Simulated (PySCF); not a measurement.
# CH₅BF₂Si: a tour of settings

Which settings matter for CH₅BF₂Si (`C[SiH2]B(F)F`)?

Programs: PySCF 2.14.0, with density-fitted response routines of our own. Each step states its level of theory. These are calculated values for one molecule in the gas phase, unless marked as measured. Atoms are numbered from 0 throughout.

## Step 1: Starting geometry

10 atoms, charge 0, multiplicity 1; geometry from: GFN2-xTB.

Bonds of the start (Å): C0–Si1 1.91, Si1–B2 1.99, B2–F3 1.32, B2–F4 1.32, C0–H5 1.09, C0–H6 1.09, C0–H7 1.09, Si1–H8 1.47, Si1–H9 1.47.

## Step 2: Shielding tensors: OLYP/pcSseg-1

The job: settings as JSON, then the geometry in Å.

```
{"job": {"kind": "nmr", "xc": "OLYP", "basis": "pcSseg-1", "pop": true, "scf": {"guess": "1e", "max_cycle": 93}}, "charge": 0, "multiplicity": 1}
C     -1.387745    -0.509295     0.007482
Si     0.049093     0.713513    -0.264329
B      1.772810    -0.105777     0.284093
F      2.354663    -1.101900    -0.361841
F      2.479448     0.268787     1.336490
H     -2.332290    -0.074960    -0.303504
H     -1.482776    -0.789415     1.053520
H     -1.240211    -1.420858    -0.565639
H     -0.250581     1.945097     0.481731
H      0.046472     1.079463    -1.690530
```

With the program's defaults for keys left out, this is: GIAO OLYP/pcSseg-1 NMR shielding, non-relativistic, gas phase.

The run is started by

```bash
$ OMP_NUM_THREADS=1 python probes_run.py task.json out
```

This one command runs all jobs of the session in turn.

The log of the run:

```text
final grid: 84416 points
cycle   1  E = -305.9991530555  dE =  1.525e+02  |g| = 1.816e+01  |ddm| = 8.109e+01
cycle   2  E = -446.9584001052  dE = -1.410e+02  |g| = 2.134e+01  |ddm| = 8.114e+01
cycle   3  E = -525.4939635717  dE = -7.854e+01  |g| = 1.007e+01  |ddm| = 1.018e+01
cycle   4  E = -554.4570532782  dE = -2.896e+01  |g| = 1.549e+00  |ddm| = 1.170e+01
cycle   5  E = -554.1608789123  dE =  2.962e-01  |g| = 1.863e+00  |ddm| = 3.850e+00
cycle   6  E = -555.0753057505  dE = -9.144e-01  |g| = 6.138e-01  |ddm| = 2.006e+00
cycle   7  E = -555.1347468551  dE = -5.944e-02  |g| = 1.634e-01  |ddm| = 4.988e-01
cycle   8  E = -555.1391085623  dE = -4.362e-03  |g| = 4.583e-02  |ddm| = 1.085e-01
cycle   9  E = -555.1394383853  dE = -3.298e-04  |g| = 1.487e-02  |ddm| = 3.309e-02
cycle  10  E = -555.1394710585  dE = -3.267e-05  |g| = 5.587e-03  |ddm| = 1.244e-02
cycle  11  E = -555.1394771497  dE = -6.091e-06  |g| = 1.521e-03  |ddm| = 4.970e-03
cycle  12  E = -555.1394776594  dE = -5.098e-07  |g| = 3.442e-04  |ddm| = 1.885e-03
cycle  13  E = -555.1394776928  dE = -3.335e-08  |g| = 5.761e-05  |ddm| = 4.976e-04
cycle  14  E = -555.1394776937  dE = -8.816e-10  |g| = 1.035e-05  |ddm| = 7.751e-05
converged SCF energy = -555.1394776937

GIAO shielding tensors (ppm)
atom      isotropic    diamagn.    paramagn.     s11        s22        s33       span
  0 C      193.216     250.502     -57.286    189.198    193.495    196.954      7.756
  1 Si     436.627     881.643    -445.016    411.491    434.148    464.242     52.751
  2 B       70.079     195.997    -125.917     44.605     81.386     84.247     39.642
  3 F      182.620     469.220    -286.600    -31.643    246.306    333.198    364.841
  4 F      175.653     468.127    -292.473    -39.843    243.420    323.383    363.226
  5 H       31.370      29.721       1.649     26.883     28.362     38.866     11.983
  6 H       31.577      30.832       0.745     27.184     29.095     38.451     11.266
  7 H       31.568      30.882       0.685     27.054     29.128     38.521     11.467
  8 H       28.094      29.673      -1.579     24.946     26.172     33.164      8.218
  9 H       27.981      29.489      -1.508     25.188     25.873     32.882      7.694
```

It took 12 s on 1 thread of Arm Neoverse V1, shared host; peak memory 0.44 GiB.

Despite a poor start guess, the SCF converged in 14 cycles.

Shifts follow as δ = σ(reference) − σ, with reference shieldings (ppm) from runs at the same level and on the same kind of geometry: 1H TMS 31.74, 13C TMS 183.3, 29Si TMS 344.6, 19F CFCl3 147.9, 11B BF3·OEt2 97.4. The references are single molecules in the gas phase, so shifts against H2O, NH3, PH3, H3PO4 or CFCl3 are not on the usual liquid scales and can be off by tens of ppm. Atoms listed in one row are averaged.

| atoms | environment | σ (ppm) | δ (ppm) |
| --- | --- | --- | --- |
| C0 | methyl carbon bonded to Si | 193.2 | -9.9 |
| H8, H9 | hydrogen on a silicon bonded to C, B | 28.04 | 3.70 |
| H5, H6, H7 | hydrogen on a methyl carbon bonded to Si | 31.50 | 0.24 |
| Si1 | silicon bonded to C, B, 2 H | 436.6 | -92.0 |
| B2 | boron bonded to 2 F, Si | 70.1 | 27.3 |
| F3, F4 | fluorine bonded to B | 179.1 | -31.2 |

Charges from the same density, by scheme (e):

| atoms | Mulliken | IAO | Hirshfeld | ESP fit |
| --- | --- | --- | --- | --- |
| C0 | -0.52 | -0.68 | -0.18 | -0.26 |
| Si1 | 0.35 | 0.55 | 0.27 | 0.26 |
| B2 | 0.47 | 0.46 | 0.20 | 0.48 |
| F3, F4 | -0.25 | -0.29 | -0.13 | -0.24 |

Mayer bond orders: C0–Si1 0.98, Si1–B2 0.93, B2–F3 1.15, B2–F4 1.16.

## Step 3: Indirect couplings: CAM-B3LYP/6-31G

Same as in step 2 but for these lines:

```diff
@@ -1,2 +1,2 @@
-{"job": {"kind": "nmr", "xc": "OLYP", "basis": "pcSseg-1", "pop": true, "scf": {"guess": "1e", "max_cycle": 93}}, "charge": 0, "multiplicity": 1}
+{"job": {"kind": "j", "xc": "CAM-B3LYP", "basis": "6-31G"}, "charge": 0, "multiplicity": 1}
 C     -1.387745    -0.509295     0.007482
```

Level: CAM-B3LYP/6-31G indirect spin-spin coupling, non-relativistic, gas phase.

The log of the run:

```text
coarse grid: 9072 points
cycle   1  E = -554.9729730678  dE =  4.428e-01  |g| = 7.268e-01  |ddm| = 2.639e+00
cycle   2  E = -554.9382155752  dE =  3.476e-02  |g| = 9.330e-01  |ddm| = 1.054e+00
cycle   3  E = -555.0800678003  dE = -1.419e-01  |g| = 3.300e-02  |ddm| = 5.301e-01
cycle   4  E = -555.0803028904  dE = -2.351e-04  |g| = 2.259e-02  |ddm| = 5.039e-02
cycle   5  E = -555.0804343977  dE = -1.315e-04  |g| = 2.144e-03  |ddm| = 2.052e-02
cycle   6  E = -555.0804360704  dE = -1.673e-06  |g| = 4.351e-04  |ddm| = 3.706e-03
final grid: 84416 points
cycle   7  E = -555.0521048959  dE = -8.155e-06  |g| = 2.277e-03  |ddm| = 8.873e-03
cycle   8  E = -555.0521050867  dE = -1.908e-07  |g| = 2.192e-03  |ddm| = 3.599e-03
cycle   9  E = -555.0521062723  dE = -1.186e-06  |g| = 1.217e-04  |ddm| = 1.659e-03
cycle  10  E = -555.0521062751  dE = -2.813e-09  |g| = 8.758e-05  |ddm| = 1.877e-04
cycle  11  E = -555.0521062765  dE = -1.340e-09  |g| = 1.572e-05  |ddm| = 6.388e-05
cycle  12  E = -555.0521062766  dE = -7.469e-11  |g| = 2.207e-06  |ddm| = 2.136e-05
converged SCF energy = -555.0521062766

Indirect spin-spin couplings (Hz)
  i      j    bonds     total        FC       PSO       DSO        SD
  0 C    1 Si   1    -51.498   -50.597     0.717    -0.066    -1.552
  0 C    2 B    2      2.582     2.691    -0.074     0.031    -0.066
  0 C    3 F    3     -1.402    -0.845    -0.363    -0.046    -0.148
  0 C    4 F    3      2.894     3.627    -0.203    -0.144    -0.386
  0 C    5 H    1    140.747   138.622     1.446     0.679         -
  0 C    6 H    1    137.719   135.522     1.504     0.693         -
  0 C    7 H    1    138.070   135.886     1.487     0.697         -
  0 C    8 H    2     -0.183    -0.075     0.100    -0.208         -
  0 C    9 H    2     -1.578    -1.482     0.100    -0.196         -
  1 Si   2 B    1   -127.098  -126.598     0.516    -0.175    -0.841
  1 Si   3 F    2    -52.367   -51.038     1.352     0.039    -2.720
  1 Si   4 F    2    -53.108   -51.535     1.436     0.042    -3.052
  1 Si   5 H    2      7.867     7.684     0.137     0.142    -0.096
  1 Si   6 H    2      6.930     6.826     0.093     0.134    -0.123
  1 Si   7 H    2      7.397     7.306     0.079     0.129    -0.117
  1 Si   8 H    1   -183.275  -183.661     0.909    -0.287    -0.236
  1 Si   9 H    1   -179.607  -179.987     0.895    -0.288    -0.227
  2 B    3 F    1   -152.135   -98.289   -53.871     1.251    -1.227
  2 B    4 F    1   -150.932   -96.611   -54.353     1.245    -1.213
  2 B    5 H    3      9.361     9.540     0.130    -0.326     0.017
  2 B    6 H    3      0.656     0.509    -0.013     0.167    -0.007
  2 B    7 H    3      0.663     0.566    -0.036     0.149    -0.015
  2 B    8 H    2      4.446     4.481    -0.017    -0.049     0.030
  2 B    9 H    2      4.156     4.153    -0.019    -0.022     0.043
  3 F    4 F    2   -199.034   147.418  -351.781    -0.422     5.751
  3 F    6 H    4      0.173     0.185     0.326    -0.327    -0.011
  3 F    7 H    4     -0.462    -0.400    -0.336     0.353    -0.080
  3 F    8 H    3     23.923    24.615     0.541    -1.428     0.195
  3 F    9 H    3     -4.328    -3.927    -0.176    -0.232     0.007
  4 F    5 H    4      3.311     3.692     0.576    -1.015     0.059
  4 F    6 H    4     -0.531    -0.667     0.200    -0.103     0.038
  4 F    7 H    4     -0.757    -0.377     0.440    -0.693    -0.127
  4 F    8 H    3     -7.263    -6.816    -0.428    -0.016    -0.004
  4 F    9 H    3     17.607    18.105     0.465    -1.159     0.196
  5 H    6 H    2    -19.343   -18.046     1.151    -2.447         -
  5 H    7 H    2    -19.343   -18.053     1.147    -2.438         -
  5 H    8 H    3      2.050     2.331     0.075    -0.356         -
  5 H    9 H    3      2.848     3.094     0.071    -0.318         -
  6 H    7 H    2    -19.129   -17.879     1.132    -2.382         -
  6 H    8 H    3      1.543     1.889     0.103    -0.448         -
  6 H    9 H    3     11.712    13.484     0.498    -2.270         -
  7 H    8 H    3     11.380    13.170     0.489    -2.279         -
  7 H    9 H    3      1.910     2.213     0.097    -0.401         -
  8 H    9 H    2     -4.529    -3.091     0.135    -1.573         -
```

Run time: 6.5 s. Hardware: 1 thread of Arm Neoverse V1, shared host; peak memory 0.45 GiB.

This basis has no tight s functions, so the Fermi-contact terms are rough.

Couplings of 1 Hz or more, nine at most for each number of bonds, with means over like pairs (isotopes 11B, 13C, 19F, 1H, 29Si):

| pair | bonds | J (Hz) | Fermi contact (Hz) |
| --- | --- | --- | --- |
| Si1–H8 | 1 | -181.4 | -181.8 |
| B2–F3 | 1 | -151.5 | -97.5 |
| C0–H5 | 1 | 138.8 | 136.7 |
| Si1–B2 | 1 | -127.1 | -126.6 |
| C0–Si1 | 1 | -51.5 | -50.6 |
| F3–F4 | 2 | -199.0 | 147.4 |
| Si1–F3 | 2 | -52.7 | -51.3 |
| H5–H6 | 2 | -19.3 | -18.0 |
| Si1–H5 | 2 | 7.4 | 7.3 |
| H8–H9 | 2 | -4.5 | -3.1 |
| B2–H8 | 2 | 4.3 | 4.3 |
| C0–B2 | 2 | 2.6 | 2.7 |
| F3–H8 | 3 | 7.5 | 8.0 |
| H5–H8 | 3 | 5.2 | 6.0 |
| B2–H5 | 3 | 3.6 | 3.5 |

The spin-dipole term was solved for some atoms only; pairs without it lack that part.

Quadrupole couplings from the field gradients of the same density:

| atom | isotope | eQq/h (MHz) | η |
| --- | --- | --- | --- |
| B2 | 11B | 2.719 | 0.97 |

Joined with the shifts from before (OLYP/pcSseg-1, unscaled), the couplings predict the line list below for 300 MHz. Couplings to quadrupolar nuclei are left out.

1H NMR δ 3.70 (tq, J = 7.5, 5.2 Hz, 2H), 0.24 (t, J = 5.2 Hz, 3H). The letters are first-order; like nuclei with unlike couplings give more lines.

[end of part 1 of 2]
